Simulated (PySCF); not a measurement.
**Ce(2+): excitation energy in x2c-TZVPPall**

Aim: the excitation energy of cerium from differences of total energies, at each level of theory, and how far each lands from the tabulated value where there is one.

The numbers are computed with PySCF 2.14.0 (unrestricted determinants in a Gaussian basis, no spin-orbit coupling in the energies), except any that are marked as measured or tabulated.

## 1. What is computed

```
Element                   : cerium (Z = 58)
Basis                     : x2c-TZVPPall
Hamiltonian               : scalar relativity by spin-free X2C-1e
State 1                   : Ce(2+): [Xe] 4f1 6s1, high-spin 3F determinant (an excited configuration)
Needed too, but not shown : Ce(2+) [Xe] 4f2 (high-spin determinant)
Methods                   : TPSSh, B2PLYP, HSE06
```

The outer shells:

Ce2+ [Xe] 4f1 6s1
```
[Xe] core
4f [↑ ][  ][  ][  ][  ][  ][  ]
6s [↑ ]
```

One driver process ran all states and methods and kept the integrals in memory. Each run is shown as a PySCF script that sums up its settings (the driver passes frozen orbitals as a list and adds second-order terms of double hybrids); the logs are those of the runs themselves. The driver starts from symmetry-adapted Hartree-Fock orbitals, holds the occupation by maximum overlap and uses a logarithmic radial grid for functionals, so a plain start would take other cycles.

The integrals over 113 functions and the set-up took 10 s of CPU time.

## 2. Ce(2+) [Xe] 4f1 6s1

Level: TPSSh.

The input, input.py:

```python
from pyscf import gto, scf, dft, mp, cc
import basis_set_exchange as bse
mol = gto.M(atom="Ce 0 0 0", charge=2, spin=2, symmetry="D2h",
            basis=gto.basis.parse(bse.get_basis("x2c-TZVPPall", elements=["Ce"], fmt="nwchem")),
            nucmod="G")
mf = dft.UKS(mol, xc="TPSSH").sfx2c1e()
mf.irrep_nelec = {'Ag': (10, 9), 'B1g': (2, 2), 'B2g': (2, 2), 'B3g': (2, 2), 'B1u': (4, 4), 'B2u': (5, 4), 'B3u': (4, 4)}
mf.kernel()
```

Standard output:

```text
damping factor = 0
level_shift factor = 0
DIIS = <class 'pyscf.scf.diis.CDIIS'>
diis_start_cycle = 1
diis_space = 10
diis_damp = 0
SCF conv_tol = 1e-09
SCF conv_tol_grad = None
number electrons alpha = 29  beta = 27
XC functionals = TPSSH
    V. N. Staroverov, G. E. Scuseria, J. Tao, and J. P. Perdew.,  J. Chem. Phys. 119, 12129 (2003)
cycle= 1 E= -8858.59594734933  delta_E= -0.0151  |g|= 0.0536  |ddm|= 0.521
cycle= 2 E= -8858.5963711583  delta_E= -0.000424  |g|= 0.0137  |ddm|= 0.108
cycle= 3 E= -8858.59636499633  delta_E= 6.16e-06  |g|= 0.00405  |ddm|= 0.108
cycle= 4 E= -8858.5963202549  delta_E= 4.47e-05  |g|= 0.000923  |ddm|= 0.0554
cycle= 5 E= -8858.59631851385  delta_E= 1.74e-06  |g|= 0.000162  |ddm|= 0.0104
cycle= 6 E= -8858.59631850088  delta_E= 1.3e-08  |g|= 6.33e-05  |ddm|= 0.00166
cycle= 7 E= -8858.59631849428  delta_E= 6.61e-09  |g|= 4.86e-06  |ddm|= 0.000563
cycle= 8 E= -8858.5963184943  delta_E= -2e-11  |g|= 1.56e-06  |ddm|= 1.09e-05
converged SCF energy = -8858.5963184943  <S^2> = 2.0005553  2S+1 = 3.0003702
```

CPU time 17 s on a shared host, the integrals not counted.

The occupied shells:

| shell | electrons | mean orbital energy (eV) | spread (eV) | rms radius (bohr) |
| --- | --- | --- | --- | --- |
| 1s α | 1 | -40271.6 | 0 | 0.0280 |
| 1s β | 1 | -40271.6 | 0 | 0.0280 |
| 2s α | 1 | -6473.0 | 0 | 0.114 |
| 2s β | 1 | -6473.0 | 0 | 0.114 |
| 2p α | 3 | -5803.1 | 0.206 | 0.102 |
| 2p β | 3 | -5803.1 | 0.209 | 0.102 |
| 3s α | 1 | -1413.4 | 0 | 0.297 |
| 3s β | 1 | -1413.1 | 0 | 0.297 |
| 3p α | 3 | -1198.7 | 0.995 | 0.297 |
| 3p β | 3 | -1198.4 | 1.265 | 0.297 |
| 3d α | 5 | -890.59 | 0.789 | 0.275 |
| 3d β | 5 | -890.36 | 0.996 | 0.275 |
| 4s α | 1 | -301.77 | 0 | 0.677 |
| 4s β | 1 | -301.01 | 0 | 0.677 |
| 4p α | 3 | -231.24 | 1.295 | 0.719 |
| 4p β | 3 | -230.43 | 2.233 | 0.719 |
| 4d α | 5 | -128.53 | 1.029 | 0.802 |
| 4d β | 5 | -127.63 | 1.856 | 0.802 |
| 5s α | 1 | -57.706 | 0 | 1.60 |
| 5s β | 1 | -57.117 | 0 | 1.60 |
| 5p α | 3 | -39.567 | 0.508 | 1.84 |
| 5p β | 3 | -39.055 | 1.007 | 1.84 |
| 4f α | 1 | -22.437 | 0 | 1.21 |
| 6s α | 1 | -15.266 | 0 | 4.01 |

⟨S²⟩ = 2.001, ⟨L²⟩ = 12.01.

Spin-orbit coupling, absent here, splits the open shell strongly.

Level: B2PLYP.

input.py, as changed from the run before:

```diff
@@ -5,3 +5,3 @@
             nucmod="G")
-mf = dft.UKS(mol, xc="TPSSH").sfx2c1e()
+mf = dft.UKS(mol, xc="0.53*HF + 0.47*B88, 0.73*LYP").sfx2c1e()
 mf.irrep_nelec = {'Ag': (10, 9), 'B1g': (2, 2), 'B2g': (2, 2), 'B3g': (2, 2), 'B1u': (4, 4), 'B2u': (5, 4), 'B3u': (4, 4)}
```

Standard output:

```text
damping factor = 0
level_shift factor = 0
DIIS = <class 'pyscf.scf.diis.CDIIS'>
diis_start_cycle = 1
diis_space = 10
diis_damp = 0
SCF conv_tol = 1e-09
SCF conv_tol_grad = None
number electrons alpha = 29  beta = 27
XC functionals = 0.53*HF + 0.47*B88, 0.73*LYP
    A. D. Becke.,  Phys. Rev. A 38, 3098 (1988)
    C. Lee, W. Yang, and R. G. Parr.,  Phys. Rev. B 37, 785 (1988)
    B. Miehlich, A. Savin, H. Stoll, and H. Preuss.,  Chem. Phys. Lett. 157, 200 (1989)
cycle= 1 E= -8858.13031261501  delta_E= -0.00911  |g|= 0.0323  |ddm|= 0.361
cycle= 2 E= -8858.13060308632  delta_E= -0.00029  |g|= 0.00796  |ddm|= 0.0593
cycle= 3 E= -8858.1309711365  delta_E= -0.000368  |g|= 0.00714  |ddm|= 0.079
cycle= 4 E= -8858.1314163461  delta_E= -0.000445  |g|= 0.00917  |ddm|= 0.0653
cycle= 5 E= -8858.13045599107  delta_E= 0.00096  |g|= 0.00169  |ddm|= 0.217
cycle= 6 E= -8858.13044500525  delta_E= 1.1e-05  |g|= 0.000424  |ddm|= 0.0341
cycle= 7 E= -8858.13044442815  delta_E= 5.77e-07  |g|= 0.000119  |ddm|= 0.00622
cycle= 8 E= -8858.13044443212  delta_E= -3.98e-09  |g|= 2.24e-05  |ddm|= 0.000927
cycle= 9 E= -8858.13044443106  delta_E= 1.07e-09  |g|= 5.62e-06  |ddm|= 0.000294
cycle= 10 E= -8858.13044443108  delta_E= -1.64e-11  |g|= 6.49e-07  |ddm|= 3.12e-05
converged SCF energy = -8858.13044443108  <S^2> = 2.0006404  2S+1 = 3.0004269
```

It used 12 s of CPU time after the integrals (shared host).

Script and log cover the SCF part. The PT2 part, added by the driver, -0.25845 hartree before scaling by 0.27, brings the total to -8858.200226 hartree.

Level: HSE06.

input.py, as changed from the run before:

```diff
@@ -5,3 +5,3 @@
             nucmod="G")
-mf = dft.UKS(mol, xc="0.53*HF + 0.47*B88, 0.73*LYP").sfx2c1e()
+mf = dft.UKS(mol, xc="HSE06").sfx2c1e()
 mf.irrep_nelec = {'Ag': (10, 9), 'B1g': (2, 2), 'B2g': (2, 2), 'B3g': (2, 2), 'B1u': (4, 4), 'B2u': (5, 4), 'B3u': (4, 4)}
```

Standard output:

```text
damping factor = 0
level_shift factor = 0
DIIS = <class 'pyscf.scf.diis.CDIIS'>
diis_start_cycle = 1
diis_space = 10
diis_damp = 0
SCF conv_tol = 1e-09
SCF conv_tol_grad = None
number electrons alpha = 29  beta = 27
XC functionals = HSE06
    J. Heyd, G. E. Scuseria, and M. Ernzerhof.,  J. Chem. Phys. 118, 8207 (2003)
    J. Heyd, G. E. Scuseria, and M. Ernzerhof.,  J. Chem. Phys. 124, 219906 (2006)
    A. V. Krukau, O. A. Vydrov, A. F. Izmaylov, and G. E. Scuseria.,  J. Chem. Phys. 125, 224106 (2006)
cycle= 1 E= -8858.48530101275  delta_E= -0.0137  |g|= 0.0463  |ddm|= 0.591
cycle= 2 E= -8858.48585436509  delta_E= -0.000553  |g|= 0.0154  |ddm|= 0.192
cycle= 3 E= -8858.48588233718  delta_E= -2.8e-05  |g|= 0.00952  |ddm|= 0.251
cycle= 4 E= -8858.48559899123  delta_E= 0.000283  |g|= 0.00233  |ddm|= 0.16
cycle= 5 E= -8858.48557847974  delta_E= 2.05e-05  |g|= 0.000415  |ddm|= 0.0369
cycle= 6 E= -8858.48557824906  delta_E= 2.31e-07  |g|= 0.000114  |ddm|= 0.00478
cycle= 7 E= -8858.48557824547  delta_E= 3.59e-09  |g|= 1.53e-05  |ddm|= 0.000567
cycle= 8 E= -8858.48557824535  delta_E= 1.22e-10  |g|= 4.64e-06  |ddm|= 7.06e-05
converged SCF energy = -8858.48557824535  <S^2> = 2.0005355  2S+1 = 3.000357
```

CPU time 24 s on a shared host, the integrals not counted.

Radial density 4πr²ρ of Ce(2+) at HSE06, without picture-change correction:

| r (bohr) | density | spin density |
| --- | --- | --- |
| 0.000436 | 1.16 | 0.000 |
| 0.000734 | 2.61 | 0.000 |
| 0.00123 | 5.75 | 0.000 |
| 0.00208 | 12.2 | 0.001 |
| 0.00349 | 24.5 | 0.002 |
| 0.00588 | 44.2 | 0.003 |
| 0.00988 | 67.0 | 0.004 |
| 0.0166 | 77.4 | 0.003 |
| 0.0280 | 67.9 | 0.000 |
| 0.0470 | 77.5 | 0.003 |
| 0.0791 | 99.9 | 0.006 |
| 0.133 | 73.4 | 0.003 |
| 0.224 | 86.1 | 0.097 |
| 0.377 | 35.3 | 0.449 |
| 0.633 | 36.1 | 0.927 |
| 1.07 | 12.2 | 0.797 |
| 1.79 | 5.80 | 0.195 |
| 3.01 | 0.828 | 0.335 |
| 5.07 | 0.171 | 0.169 |
| 8.53 | 0.000213 | 0.000 |
| 14.3 | 2.91e-05 | 0.000 |

## 3. The energy differences

Excitation energy: Ce(2+) [Xe] 4f2 (high-spin determinant) → Ce(2+) [Xe] 4f1 6s1 (3F).

```csv
method,value (eV)
UHF,1.089
TPSSh,3.450
B2PLYP,2.361
HSE06,2.980
MP2 (valence),1.516
SCS-MP2 (valence),1.423
MP2 (valence and next inner shell),1.553
SCS-MP2 (valence and next inner shell),1.479
```

The differences also use runs on Ce(2+) [Xe] 4f2 (high-spin determinant), which are not shown here. The runs at UHF, MP2 (valence), MP2 (valence and next inner shell) are not shown; their differences are listed all the same.

## 4. What came out

```
                                quantity                                                   value
excitation energy, Ce(2+) → [Xe] 4f1 6s1  UHF 1.089, MP2 (valence and next inner shell) 1.553 eV
```

What this shows: The methods span 2.360 eV, from UHF (1.089) to TPSSh (3.450). No reference value is at hand in this session. The basis is finite, and no extrapolation was made.
